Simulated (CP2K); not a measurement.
# C2H3BClF (SMILES FB1CC1Cl) at PM3

What is the energy difference between two shapes of C2H3BClF at PM3? 

The results are computed with CP2K 2026.2.

3 further runs of the same task are left out: 1 that didn't finish, 2 set aside as unsound or not needed.

## Step 1: The structure to begin with

C2H3BClF: 8 atoms, total charge 0, spin state singlet. As SMILES, `FB1CC1Cl`. The coordinates come from a GFN2-xTB relaxation.

Bond lengths: F1–B2 1.305 Å, B2–C3 1.528 Å, B2–C4 1.537 Å, C3–C4 1.551 Å, C4–Cl5 1.778 Å, C3–H6 1.081 Å, C3–H7 1.082 Å, C4–H8 1.082 Å. Some angles: F1–B2–C3 150.0°, F1–B2–C4 148.3°, C3–B2–C4 60.8°, B2–C3–C4 59.9°, B2–C4–C3 59.3°, B2–C4–Cl5 121.3°, C3–C4–Cl5 117.0°, B2–C3–H6 124.8°, B2–C3–H7 119.9°, C4–C3–H6 115.0°.

## Step 2: Energy and gradient at PM3

The input, molecule.inp:

```
&GLOBAL
  PROJECT molecule
  RUN_TYPE ENERGY_FORCE
  PRINT_LEVEL MEDIUM
&END GLOBAL
&FORCE_EVAL
  METHOD Quickstep
  &DFT
    # Quickstep
    &QS
      METHOD PM3
      EPS_DEFAULT 1.0E-10
      &SE
        &COULOMB
          CUTOFF [angstrom] 50
          RC_RANGE [angstrom] 0
        &END COULOMB
        &EXCHANGE
          CUTOFF [angstrom] 50
          RC_RANGE [angstrom] 0
        &END EXCHANGE
      &END SE
    &END QS
    # cluster boundary conditions
    &POISSON
      PERIODIC NONE
      POISSON_SOLVER ANALYTIC
    &END POISSON
    &SCF
      SCF_GUESS ATOMIC
      EPS_SCF 1.0E-06
      MAX_SCF 100
      ADDED_MOS 2
      &DIAGONALIZATION
        ALGORITHM STANDARD
      &END DIAGONALIZATION
      &MIXING
        METHOD DIRECT_P_MIXING
        ALPHA 0.4
      &END MIXING
    &END SCF
    &PRINT
      &MOMENTS
        PERIODIC F
        REFERENCE COM
        MAX_MOMENT 1
      &END MOMENTS
      &MO ON
        ENERGIES T
        OCCUPATION_NUMBERS T
        NDIGITS 6
        &EACH
          QS_SCF 0
        &END EACH
        ADD_LAST NUMERIC
      &END MO
      &HIRSHFELD OFF
      &END HIRSHFELD
    &END PRINT
  &END DFT
  # atoms, cell and kinds
  &SUBSYS
    # box in angstrom
    &CELL
      ABC 13.4 12.2 12.9
      PERIODIC NONE
    &END CELL
    &COORD
      F     -1.798100    -0.759460     1.320910
      B     -0.752740    -0.438080     0.609030
      C      0.682770     0.077110     0.524470
      C     -0.167790    -0.071030    -0.764160
      Cl    -0.637720     1.428190    -1.597210
      H      1.564660    -0.546030     0.564670
      H      0.913430     1.085860     0.841790
      H      0.195500    -0.776550    -1.499510
    &END COORD
    &TOPOLOGY
      &CENTER_COORDINATES
      &END CENTER_COORDINATES
    &END TOPOLOGY
  &END SUBSYS
  # extra output
  &PRINT
    &FORCES ON
    &END FORCES
  &END PRINT
&END FORCE_EVAL
```

On the command line:

```
$ OMP_NUM_THREADS=1 cp2k.psmp -i molecule.inp > molecule.out 2>&1
```

Output:

```text
CP2K| version string:                                       CP2K version 2026.2
[...]
 GLOBAL| Method name                                                        CP2K
[...]
 GLOBAL| Run type                                                   ENERGY_FORCE
[...]
                             - Atoms:                                          8
[...]
                             - Spherical basis functions:                     23
[...]
 Number of electrons:                                                         28
[...]
     1 P_Mix/Diag. 0.40E+00    0.0     0.75457389       -34.9319690348 -3.49E+01
[...]
    20 DIIS/Diag.  0.20E-06    0.0     0.00000087       -40.3894011609 -1.86E-11
  *** SCF run converged in    20 steps ***
  Core-core repulsion energy [eV]:                           1757.17898362761161
  Core Hamiltonian energy [eV]:                             -1761.18792098705239
  Two-electron integral energy [eV]:                        -2190.08512273217366
  Electronic energy [eV]:                                   -2856.23048235313900
  Total energy [eV]:                                        -1099.05149872552738
  Atomic reference energy [eV]:                              1096.06158013843037
  Heat of formation [kcal/mol]:                               -68.94916605406229
[...]
 SE_DIPOLE| Moment [Debye]         -1.31398171       0.72079380      -0.12274529
 SE_DIPOLE| Derivative [a.u.]       0.00000000       0.00000000       0.00000000
 ENERGY| Total FORCE_EVAL ( QS ) energy [hartree]            -40.389401160895062
 FORCES| Atomic forces [hartree/bohr]
 FORCES|   Atom     x               y               z               |f|
 FORCES|      1 -1.26407672E-02 -5.48552615E-03  1.06344264E-02   1.74060627E-02
 FORCES|      2 -1.46035260E-04  1.09554181E-03 -5.41190841E-03   5.52361212E-03
 FORCES|      3 -1.89135105E-02  3.34256908E-03 -4.79824562E-02   5.16837474E-02
 FORCES|      4  2.89932722E-02  2.92422678E-02  2.19167884E-02   4.66483191E-02
 FORCES|      5  1.48807580E-03 -1.52478481E-02  1.37949537E-02   2.06158189E-02
 FORCES|      6  3.55013815E-03 -7.09292489E-03  6.50922074E-03   1.02607514E-02
 FORCES|      7 -2.21244850E-05  5.85882976E-03  5.85591660E-03   8.28360639E-03
 FORCES|      8 -2.30904874E-03 -1.17129094E-02 -5.31694129E-03   1.30688108E-02
 FORCES| Sum    -1.11022302E-16 -5.55111512E-17  1.66533454E-16
 FORCES| Total atomic force                                       2.07703709E-16
[...]
```

Wall time 0.28 s (1 thread of Arm Neoverse V1, shared host).

## Step 3: The distorted shape at the same level

The input, qs.inp:

```
&GLOBAL
  PROJECT_NAME qs
  RUN_TYPE ENERGY_FORCE
  PRINT_LEVEL MEDIUM
&END GLOBAL
&FORCE_EVAL
  METHOD QS
  &DFT
    &QS
      METHOD PM3
      EPS_DEFAULT 1.0E-10
      &SE
        &COULOMB
          CUTOFF [angstrom] 50
          RC_RANGE [angstrom] 0
        &END COULOMB
        &EXCHANGE
          CUTOFF [angstrom] 50
          RC_RANGE [angstrom] 0
        &END EXCHANGE
      &END SE
    &END QS
    ! isolated system
    &POISSON
      PERIODIC NONE
      POISSON_SOLVER ANALYTIC
    &END POISSON
    ! self-consistent field
    &SCF
      SCF_GUESS ATOMIC
      EPS_SCF 1.0E-06
      MAX_SCF 100
      ADDED_MOS 2
      &DIAGONALIZATION
        ALGORITHM STANDARD
      &END DIAGONALIZATION
      &MIXING
        METHOD DIRECT_P_MIXING
        ALPHA 0.4
      &END MIXING
    &END SCF
    ! extra output
    &PRINT
      &MOMENTS
        PERIODIC F
        REFERENCE COM
        MAX_MOMENT 1
      &END MOMENTS
      &MO ON
        ENERGIES T
        OCCUPATION_NUMBERS T
        NDIGITS 6
        &EACH
          QS_SCF 0
        &END EACH
        ADD_LAST NUMERIC
      &END MO
      &HIRSHFELD OFF
      &END HIRSHFELD
    &END PRINT
  &END DFT
  ! structure
  &SUBSYS
    &CELL
      ABC 13.4 12.2 13
      PERIODIC NONE
    &END CELL
    &COORD
      F     -1.823776    -0.755770     1.344558
      B     -0.707850    -0.459111     0.609030
      C      0.695181     0.100039     0.507978
      C     -0.151948    -0.077548    -0.745359
      Cl    -0.619381     1.426386    -1.629701
      H      1.573073    -0.555164     0.581772
      H      0.931477     1.073657     0.878581
      H      0.201165    -0.744112    -1.536496
    &END COORD
    &TOPOLOGY
      &CENTER_COORDINATES
      &END CENTER_COORDINATES
    &END TOPOLOGY
  &END SUBSYS
  ! extra output
  &PRINT
    &FORCES ON
    &END FORCES
  &END PRINT
&END FORCE_EVAL
```

On the command line:

```
$ OMP_NUM_THREADS=1 cp2k.psmp -i qs.inp -o qs.out
```

Output:

```text
CP2K| version string:                                       CP2K version 2026.2
[...]
 GLOBAL| Method name                                                        CP2K
[...]
 GLOBAL| Run type                                                   ENERGY_FORCE
[...]
                             - Atoms:                                          8
[...]
                             - Spherical basis functions:                     23
[...]
 Number of electrons:                                                         28
[...]
     1 P_Mix/Diag. 0.40E+00    0.0     0.73217417       -34.9807442203 -3.50E+01
[...]
    19 DIIS/Diag.  0.36E-06    0.0     0.00000087       -40.3863934774 -8.36E-12
  *** SCF run converged in    19 steps ***
  Core-core repulsion energy [eV]:                           1745.15808032617338
  Core Hamiltonian energy [eV]:                             -1762.83012817768008
  Two-electron integral energy [eV]:                        -2162.59521528701043
  Electronic energy [eV]:                                   -2844.12773582118507
  Total energy [eV]:                                        -1098.96965549501169
  Atomic reference energy [eV]:                              1096.06158013843037
  Heat of formation [kcal/mol]:                               -67.06181617250550
[...]
 SE_DIPOLE| Moment [Debye]         -1.72320205       0.78571473       0.04131442
 SE_DIPOLE| Derivative [a.u.]       0.00000000       0.00000000       0.00000000
 ENERGY| Total FORCE_EVAL ( QS ) energy [hartree]            -40.386393477385973
 FORCES| Atomic forces [hartree/bohr]
 FORCES|   Atom     x               y               z               |f|
 FORCES|      1  3.60808374E-02  7.24532582E-03 -1.99343826E-02   4.18533295E-02
 FORCES|      2 -6.21696802E-02 -1.46776675E-02  3.35546833E-02   7.21555253E-02
 FORCES|      3 -1.66848101E-03 -1.60612811E-02 -3.60656203E-02   3.95155356E-02
 FORCES|      4  3.20222096E-02  3.62534819E-02 -8.50846567E-03   4.91134487E-02
 FORCES|      5  1.18813379E-04 -1.70794219E-02  1.85729434E-02   2.52324195E-02
 FORCES|      6 -2.87716977E-03  4.66080035E-05  3.72515449E-03   4.70712802E-03
 FORCES|      7  1.08257945E-03  1.57003993E-02  5.57816848E-03   1.66970201E-02
 FORCES|      8 -2.58910892E-03 -1.14274445E-02  3.07751901E-03   1.21144995E-02
 FORCES| Sum    -1.66533454E-16 -3.60822483E-16  2.77555756E-17
 FORCES| Total atomic force                                       3.98367453E-16
[...]
```

Wall time 0.28 s (1 thread of Arm Neoverse V1, shared host).

## Step 4: Outcome

At PM3:

```
                                                  quantity           value
                                 first shape: total energy    -40.38940 Eh
                                first shape: dipole moment          1.50 D
                                  first shape: HOMO energy       -10.19 eV
                                  first shape: LUMO energy        -0.46 eV
                                first shape: HOMO–LUMO gap         9.73 eV
    first shape: heat of formation at this unrelaxed shape  -68.9 kcal/mol
                     first shape: largest force on an atom      2.658 eV/Å
                             distorted shape: total energy    -40.38639 Eh
                            distorted shape: dipole moment          1.89 D
                              distorted shape: HOMO energy       -10.33 eV
                              distorted shape: LUMO energy        -0.61 eV
                            distorted shape: HOMO–LUMO gap         9.72 eV
distorted shape: heat of formation at this unrelaxed shape  -67.1 kcal/mol
                 distorted shape: largest force on an atom      3.710 eV/Å
                    energy change with the atoms displaced        0.082 eV
```

What this shows: With the atoms displaced the energy rises by 0.08 eV (7.9 kJ/mol). The first shape isn't relaxed at this level, so the change isn't measured from a minimum. The largest force (first shape) is 2.66 eV/Å: the shape isn't a stationary point for this species at this level.
